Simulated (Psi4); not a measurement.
# CsF (SMILES [F][Cs]): PBE/def2-TZVPP (core potential), part 2 of 2

Psi4 1.11.

## (3) The doublet cation: a single-point energy at UPBE/def2-TZVPP (core potential)

File run.py:

```python
import psi4

psi4.set_memory('1600 MB')
psi4.set_num_threads(1)
psi4.set_output_file('psi4.out', False)

geom = psi4.geometry("""
1 2
F      0.000000     0.000000     0.000000
Cs     0.000000     0.000000     2.345351
symmetry c1
no_reorient
no_com
""")

options = {'reference': 'uks', 'puream': True, 'e_convergence': 1e-09, 'd_convergence': 1e-08, 'scf_type': 'pk', 'dft_radial_points': 99, 'dft_spherical_points': 590, 'maxiter': 200}
psi4.set_options(options)

result, w = psi4.energy('pbe/def2-TZVPP', return_wfn=True)
print(f'pbe/def2-TZVPP energy: {result:.10f} Eh')
```

The run is started by

```bash
$ python run.py
```

psi4.out:

```text
Psi4 1.11 release

   => Loading Basis Set <=

    Name: DEF2-TZVPP
    Role: ORBITAL
    Keyword: BASIS

    !!!  WARNING: ECP capability is in beta. Please check occupations closely.  !!!

         ---------------------------------------------------------
                                   SCF
                              UKS Reference
                        1 Threads,   1525 MiB Core
         ---------------------------------------------------------

  ==> Geometry <==

    Molecular point group: c1
    Full point group: C_inf_v

    Geometry (in Angstrom), charge = 1, multiplicity = 2:

       Center              X                  Y                   Z               Mass
    ------------   -----------------  -----------------  -----------------  -----------------
         F            0.000000000000     0.000000000000     0.000000000000    18.998403162730
         CS           0.000000000000     0.000000000000     2.345351000000   132.905451961000

  Running in c1 symmetry.

  Rotational constants: A = ************  B =      0.02306  C =      0.02306 [cm^-1]
  Rotational constants: A = ************  B =    691.28751  C =    691.28751 [MHz]
  Nuclear repulsion =   18.275880268782796

  Charge       = 1
  Multiplicity = 2
  Electrons    = 17
  Nalpha       = 9
  Nbeta        = 8

  ==> Algorithm <==

  SCF Algorithm Type is PK.
  DIIS enabled.
  MOM disabled.
  Fractional occupation disabled.
  Guess Type is SAD.
  Energy threshold   = 1.00e-09
  Density threshold  = 1.00e-08
  Integral threshold = 1.00e-12

  ==> Primary Basis <==

  Basis Set: DEF2-TZVPP
    Blend: DEF2-TZVPP
    Number of shells: 23
    Number of basis functions: 67
    Number of Cartesian functions: 78
    Spherical Harmonics?: true
    Max angular momentum: 3

  Core potential: DEF2-TZVPP
    Number of shells: 4
    Number of ECP primitives: 10
    Number of ECP core electrons: 46
    Max angular momentum: 3

  ==> DFT Potential <==

   => LibXC <=

    Version 7.1.2

   => Composite Functional: PBE <=

    PBE GGA Exchange-Correlation Functional

    Deriv               =              1
    GGA                 =           TRUE
    Meta                =          FALSE

    Exchange Hybrid     =          FALSE
    MP2 Hybrid          =          FALSE

   => Exchange Functionals <=

    1.0000     XC_GGA_X_PBE

   => Correlation Functionals <=

    1.0000     XC_GGA_C_PBE

   => LibXC Density Thresholds  <==

    XC_GGA_C_PBE:  1.00E-12
    XC_GGA_X_PBE:  1.00E-15

   => Molecular Quadrature <=

    Radial Scheme          =       TREUTLER
    Pruning Scheme         =           NONE
    Nuclear Scheme         =       TREUTLER

    Blocking Scheme        =         OCTREE
    BS radius alpha        =              1
    Pruning alpha          =              1
    Radial Points          =             99
    Spherical Points       =            590
    Total Points           =         111202
    Total Blocks           =            963
    Max Points             =            256
    Max Functions          =             67
    Weights Tolerance      =       1.00E-15

  ==> Integral Setup <==

  Using in-core PK algorithm.
   Calculation information:
      Number of atoms:                   2
      Number of AO shells:              23
      Number of primitives:             37
      Number of atomic orbitals:        78
      Number of basis functions:        67

      Integral cutoff                 1.00e-12
      Number of threads:                 1

  Performing in-core PK
  Using 5191562 doubles for integral storage.
  We computed 37663 shell quartets total.
  Whereas there are 38226 unique shell quartets.

  ==> DiskJK: Disk-Based J/K Matrices <==

    J tasked:                  Yes
    K tasked:                   No
    wK tasked:                  No
    Memory [MiB]:              967
    Schwarz Cutoff:          1E-12

  Cached 100.0% of DFT collocation blocks in 0.173 [GiB].

  Minimum eigenvalue in the overlap matrix is 1.6291601896E-02.
  Reciprocal condition number of the overlap matrix is 4.6584279684E-03.
    Using symmetric orthogonalization.

  ==> Pre-Iterations <==

  SCF Guess: Superposition of Atomic Densities via on-the-fly atomic UHF (no occupation information).

   -------------------------
    Irrep   Nso     Nmo
   -------------------------
     A         67      67
   -------------------------
    Total      67      67
   -------------------------

  ==> Iterations <==

                        Total Energy        Delta E     RMS |[F,P]|

   @UKS iter SAD:  -119.35342156204514   -1.19353e+02   0.00000e+00
   @UKS iter   1:  -119.64909777199281   -2.95676e-01   2.74694e-03 DIIS/ADIIS
   @UKS iter   2:  -119.65051785096317   -1.42008e-03   2.94081e-03 DIIS/ADIIS
   @UKS iter   3:  -119.65992807076148   -9.41022e-03   1.09778e-03 DIIS/ADIIS
   @UKS iter   4:  -119.66212921197354   -2.20114e-03   3.25298e-04 DIIS/ADIIS
   @UKS iter   5:  -119.66236626826920   -2.37056e-04   2.43759e-05 DIIS
   @UKS iter   6:  -119.66236733083494   -1.06257e-06   8.20014e-06 DIIS
   @UKS iter   7:  -119.66236749376972   -1.62935e-07   8.09349e-07 DIIS
   @UKS iter   8:  -119.66236749444614   -6.76422e-10   4.55255e-07 DIIS
   @UKS iter   9:  -119.66236749509541   -6.49266e-10   3.21443e-08 DIIS
   @UKS iter  10:  -119.66236749509801   -2.60059e-12   3.08541e-09 DIIS
  Energy and wave function converged.

  ==> Post-Iterations <==

   Electrons on quadrature grid:
      Nalpha   =    8.9999970753 ; deviation = -2.925e-06
      Nbeta    =    7.9999975436 ; deviation = -2.456e-06
      Ntotal   =   16.9999946189 ; deviation = -5.381e-06

   @Spin Contamination Metric:   1.631278803E-03
   @S^2 Expected:                7.500000000E-01
   @S^2 Observed:                7.516312788E-01
   @S   Expected:                5.000000000E-01
   @S   Observed:                5.000000000E-01

    Orbital Energies [Eh]
    ---------------------

    Alpha Occupied:

       1A    -24.536429     2A     -1.318814     3A     -1.201277
       4A     -0.751531     5A     -0.705377     6A     -0.705377
       7A     -0.625911     8A     -0.593451     9A     -0.593451

    Alpha Virtual:

      10A     -0.204246    11A     -0.160137    12A     -0.160137
      13A     -0.154480    14A     -0.154480    15A     -0.136784
      16A     -0.114984    17A     -0.114984    18A     -0.108691
      19A     -0.065911    20A     -0.048849    21A     -0.048849
      22A     -0.046622    23A     -0.046621    24A     -0.045262
      25A      0.086626    26A      0.086626    27A      0.109938
      28A      0.133751    29A      0.139084    30A      0.139084
      31A      0.146412    32A      0.146412    33A      0.273965
      34A      0.364936    35A      0.364936    36A      0.377440
      37A      0.540526    38A      0.691207    39A      0.691207
      40A      0.695621    41A      0.695621    42A      0.714052
      43A      0.714052    44A      0.847850    45A      1.632180
      46A      1.632180    47A      1.656821    48A      1.656823
      49A      1.778192    50A      2.812741    51A      2.851315
      52A      2.851315    53A      3.411677    54A      6.420377
      55A      6.422117    56A      6.422117    57A      6.450425
      58A      6.450506    59A      6.501579    60A      6.501579
      61A      7.780583    62A      7.780583    63A      7.837187
      64A      7.837377    65A      7.850312    66A     19.624851
      67A     55.801149

    Beta Occupied:

       1A    -24.511230     2A     -1.260771     3A     -1.192422
       4A     -0.717241     5A     -0.702473     6A     -0.702473
       7A     -0.569960     8A     -0.569960

    Beta Virtual:

       9A     -0.525151    10A     -0.203023    11A     -0.159385
      12A     -0.159385    13A     -0.150905    14A     -0.150905
      15A     -0.131180    16A     -0.114791    17A     -0.114791
      18A     -0.105270    19A     -0.065455    20A     -0.048367
      21A     -0.048367    22A     -0.046760    23A     -0.046760
      24A     -0.042473    25A      0.087557    26A      0.087557
      27A      0.113871    28A      0.142060    29A      0.142060
      30A      0.142436    31A      0.147227    32A      0.147227
      33A      0.281075    34A      0.372446    35A      0.372446
      36A      0.409260    37A      0.557455    38A      0.696796
      39A      0.696796    40A      0.696924    41A      0.696924
      42A      0.720910    43A      0.720910    44A      0.860051
      45A      1.663437    46A      1.663440    47A      1.682917
      48A      1.682917    49A      1.850425    50A      2.871904
      51A      2.871904    52A      2.923303    53A      3.462452
      54A      6.501266    55A      6.501369    56A      6.505723
      57A      6.505723    58A      6.509987    59A      6.509987
      60A      6.526902    61A      7.851874    62A      7.852048
      63A      7.882825    64A      7.882825    65A      8.004248
      66A     19.627070    67A     55.830560

    Final Occupation by Irrep:
              A
    DOCC [     8 ]
    SOCC [     1 ]
    NA   [     9 ]
    NB   [     8 ]

  @UKS Final Energy:  -119.66236749509801

   => Energetics <=

    Nuclear Repulsion Energy =             18.2758802687827959
    One-Electron Energy =                -205.1302988881746217
    Two-Electron Energy =                  80.5197289293166705
    DFT Exchange-Correlation Energy =     -13.3276778050228533
    Empirical Dispersion Energy =           0.0000000000000000
    VV10 Nonlocal Energy =                  0.0000000000000000
    Total Energy =                       -119.6623674950980103

  UHF NO Occupations:
  HONO-2 :    7  A 1.9997361
  HONO-1 :    8  A 1.9997023
  HONO-0 :    9  A 1.0000000
  LUNO+0 :   10  A 0.0002977
  LUNO+1 :   11  A 0.0002639
  LUNO+2 :   12  A 0.0001199
  LUNO+3 :   13  A 0.0001199

Computation Completed

Properties will be evaluated at   0.000000,   0.000000,   0.000000 [a0]

Properties computed using the SCF density matrix

 Multipole Moments:

 ------------------------------------------------------------------------------------
     Multipole            Electronic (a.u.)      Nuclear  (a.u.)        Total (a.u.)
 ------------------------------------------------------------------------------------

 L = 1.  Multiply by 2.5417464519 to convert [e a0] to [Debye]
 Dipole X            :         -0.0000000            0.0000000           -0.0000000
 Dipole Y            :         -0.0000000            0.0000000           -0.0000000
 Dipole Z            :        -35.2339964           39.8886395            4.6546431
 Magnitude           :                                                    4.6546431

 ------------------------------------------------------------------------------------

	total time  =          5 seconds =       0.08 minutes
```

Standard output:

```text
pbe/def2-TZVPP energy: -119.6623674951 Eh
```

Run time: 5.4 s. Hardware: 1 thread of Intel Xeon Platinum 8488C (Sapphire Rapids), shared host; peak memory 0.43 GiB.

## (4) Outcome

The summary covers parts 1 to 2.

Level: PBE/def2-TZVPP (core potential).

| quantity | value |
| --- | --- |
| singlet CsF: total energy | -120.01212 Eh |
| singlet CsF: dipole moment | 7.23 D |
| singlet CsF: HOMO energy | -4.83 eV |
| singlet CsF: LUMO energy | -1.26 eV |
| singlet CsF: HOMO–LUMO gap | 3.57 eV |
| singlet CsF: largest force on an atom | 0.144 eV/Å |
| doublet cation: total energy | -119.66237 Eh |
| doublet cation: HOMO energy (highest over α and β) | -15.51 eV |
| doublet cation: LUMO energy (lowest over α and β) | -14.29 eV |
| doublet cation: ⟨S²⟩ | 0.752 |
| vertical ionisation energy (to the doublet cation) | 9.517 eV |

The vertical ionisation energy comes to 9.52 eV (219 kcal/mol). −ε(HOMO) before ionisation, 4.83 eV, is 4.69 eV below this ionisation energy.
